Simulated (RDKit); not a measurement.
# MMFF94 run of C3H10Si2 (SMILES C=C(C)[SiH2][SiH3])

We compute a geometry optimisation of C3H10Si2. The job is set up through a Python script.

Program for the calculation: RDKit 2026.09.1.

**1. The structure to begin with**

The species is C3H10Si2 (15 atoms), meant as a singlet with charge 0. As SMILES, `C=C(C)[SiH2][SiH3]`. The coordinates come from a PBE0-D4/def2-TZVP relaxation. This is one conformer, not always the lowest. The run starts from this shape.

Bond lengths: C1–C2 1.332 Å, C2–C3 1.499 Å, C2–Si4 1.872 Å, Si4–Si5 2.344 Å, C1–H6 1.088 Å, C1–H7 1.085 Å, C3–H8 1.093 Å, C3–H9 1.095 Å, C3–H10 1.095 Å, Si4–H11 1.492 Å, Si4–H12 1.489 Å, Si5–H13 1.488 Å, Si5–H14 1.490 Å, Si5–H15 1.489 Å. Some angles: C1–C2–C3 122.0°, C1–C2–Si4 119.6°, C3–C2–Si4 118.4°, C2–Si4–Si5 110.7°, C2–C1–H6 121.4°, C2–C1–H7 122.1°, C2–C3–H8 111.5°, C2–C3–H9 111.0°, C2–C3–H10 111.3°, C2–Si4–H11 110.1°.

**2. A geometry optimisation at MMFF94**

File mol.xyz:

```xyz
15

C     -0.650000     1.359300     1.574600
C     -0.715200     0.472200     0.582900
C     -1.652000     0.642800    -0.575100
Si     0.409200    -1.024400     0.605000
Si     1.942400    -0.935800    -1.165200
H     -1.277500     2.248600     1.582700
H      0.024900     1.236800     2.415400
H     -2.247600     1.553700    -0.477200
H     -2.336700    -0.207400    -0.655200
H     -1.107100     0.691800    -1.523300
H     -0.396000    -2.271400     0.455500
H      1.139400    -1.078400     1.901100
H      2.827300     0.252900    -1.027600
H      1.225600    -0.833200    -2.467000
H      2.791200    -2.158200    -1.197400
```

File job.py:

```python
import json
import numpy as np
from rdkit import Chem
from rdkit.Chem import AllChem
from rdkit.Chem import rdDetermineBonds

molecule = Chem.MolFromXYZFile("mol.xyz")
rdDetermineBonds.DetermineBonds(molecule, charge=0)
print("perceived SMILES:", Chem.MolToSmiles(Chem.RemoveHs(molecule)))
symbols = [a.GetSymbol() for a in molecule.GetAtoms()]
start = molecule.GetConformer().GetPositions().copy()

props = AllChem.MMFFGetMoleculeProperties(molecule, mmffVariant="MMFF94")
ff = AllChem.MMFFGetMoleculeForceField(molecule, props)
e0 = ff.CalcEnergy()
print(f"start   E = {e0:.5f} kcal/mol")
path, flag, n = [], 1, 0
while flag and n < 2000:
    flag = ff.Minimize(maxIts=20, forceTol=0.0001)
    n += 20
    path.append((n, ff.CalcEnergy(), molecule.GetConformer().GetPositions().tolist()))
    print(f"{n:5d}   E = {path[-1][1]:.5f} kcal/mol")
print("converged" if flag == 0 else "iteration limit reached")
final = molecule.GetConformer().GetPositions()
for a, p in zip(symbols, final):
    print(f"{a:<2} {p[0]:11.5f} {p[1]:11.5f} {p[2]:11.5f}")
print(f"energy gained {e0 - path[-1][1]:.4f} kcal/mol")
json.dump(dict(symbols=symbols, start=start.tolist(), start_energy=e0, energy=path[-1][1], final=final.tolist(), path=path, success=flag == 0), open("results.json", "w"))
```

The run is started by

```console
$ python job.py
```

Output:

```text
perceived SMILES: C=C(C)[SiH2][SiH3]
start   E = 46.69290 kcal/mol
   20   E = 46.02205 kcal/mol
   40   E = 45.99075 kcal/mol
   60   E = 45.97042 kcal/mol
   80   E = 45.95736 kcal/mol
  100   E = 45.94695 kcal/mol
  120   E = 45.94395 kcal/mol
  140   E = 45.94171 kcal/mol
  160   E = 45.94080 kcal/mol
  180   E = 45.94002 kcal/mol
  200   E = 45.93954 kcal/mol
  220   E = 45.93911 kcal/mol
  240   E = 45.93893 kcal/mol
  260   E = 45.93880 kcal/mol
  280   E = 45.93871 kcal/mol
  300   E = 45.93865 kcal/mol
  320   E = 45.93862 kcal/mol
  340   E = 45.93860 kcal/mol
  360   E = 45.93858 kcal/mol
  380   E = 45.93857 kcal/mol
  400   E = 45.93856 kcal/mol
  420   E = 45.93856 kcal/mol
  440   E = 45.93856 kcal/mol
  460   E = 45.93855 kcal/mol
converged
C     -0.52726     1.43683     1.47757
C     -0.69209     0.47374     0.55344
C     -1.75603     0.56514    -0.50777
Si     0.36512    -1.06954     0.51802
Si     2.01092    -0.88638    -1.09615
H     -1.15658     2.32321     1.48796
H      0.22910     1.37763     2.25669
H     -2.34587     1.48365    -0.40949
H     -2.45453    -0.27611    -0.43736
H     -1.31385     0.57125    -1.51006
H     -0.51159    -2.23737     0.23230
H      0.97647    -1.26989     1.86092
H      2.91534     0.26097    -0.80925
H      1.40346    -0.67873    -2.43991
H      2.83528    -2.12509    -1.14771
energy gained 0.7543 kcal/mol
```

Wall time 0.18 s (1 thread of Arm Neoverse V2, shared host).

Step by step:

```csv
step,energy from the first frame kept (eV)
20,0.0000
40,-0.0014
60,-0.0022
80,-0.0028
100,-0.0033
120,-0.0034
140,-0.0035
160,-0.0035
180,-0.0036
200,-0.0036
220,-0.0036
240,-0.0036
260,-0.0036
280,-0.0036
300,-0.0036
320,-0.0036
340,-0.0036
360,-0.0036
380,-0.0036
400,-0.0036
420,-0.0036
440,-0.0036
460,-0.0036
```

After the run. Bond lengths: C1–C2 1.345 Å, C2–C3 1.505 Å, C2–Si4 1.871 Å, Si4–Si5 2.313 Å, C1–H6 1.087 Å, C1–H7 1.087 Å, C3–H8 1.096 Å, C3–H9 1.096 Å, C3–H10 1.096 Å, Si4–H11 1.488 Å, Si4–H12 1.489 Å, Si5–H13 1.489 Å, Si5–H14 1.489 Å, Si5–H15 1.489 Å. Some angles: C1–C2–C3 121.8°, C1–C2–Si4 122.3°, C3–C2–Si4 115.9°, C2–Si4–Si5 110.5°, C2–C1–H6 121.3°, C2–C1–H7 122.6°, C2–C3–H8 111.6°, C2–C3–H9 111.0°, C2–C3–H10 111.1°, C2–Si4–H11 108.5°.

**3. Outcome**

At MMFF94:

| quantity | value |
| --- | --- |
| steric energy (arbitrary zero) | 0.07321 Eh |

In words: At the final geometry: Bond lengths: C1–C2 1.345 Å, C2–C3 1.505 Å, C2–Si4 1.871 Å, Si4–Si5 2.313 Å, C1–H6 1.087 Å, C1–H7 1.087 Å, C3–H8 1.096 Å, C3–H9 1.096 Å, C3–H10 1.096 Å, Si4–H11 1.488 Å, Si4–H12 1.489 Å, Si5–H13 1.489 Å, Si5–H14 1.489 Å, Si5–H15 1.489 Å. Some angles: C1–C2–C3 121.8°, C1–C2–Si4 122.3°, C3–C2–Si4 115.9°, C2–Si4–Si5 110.5°, C2–C1–H6 121.3°, C2–C1–H7 122.6°, C2–C3–H8 111.6°, C2–C3–H9 111.0°, C2–C3–H10 111.1°, C2–Si4–H11 108.5°. The optimisation took 460 steps and changed the energy by -0.033 eV.
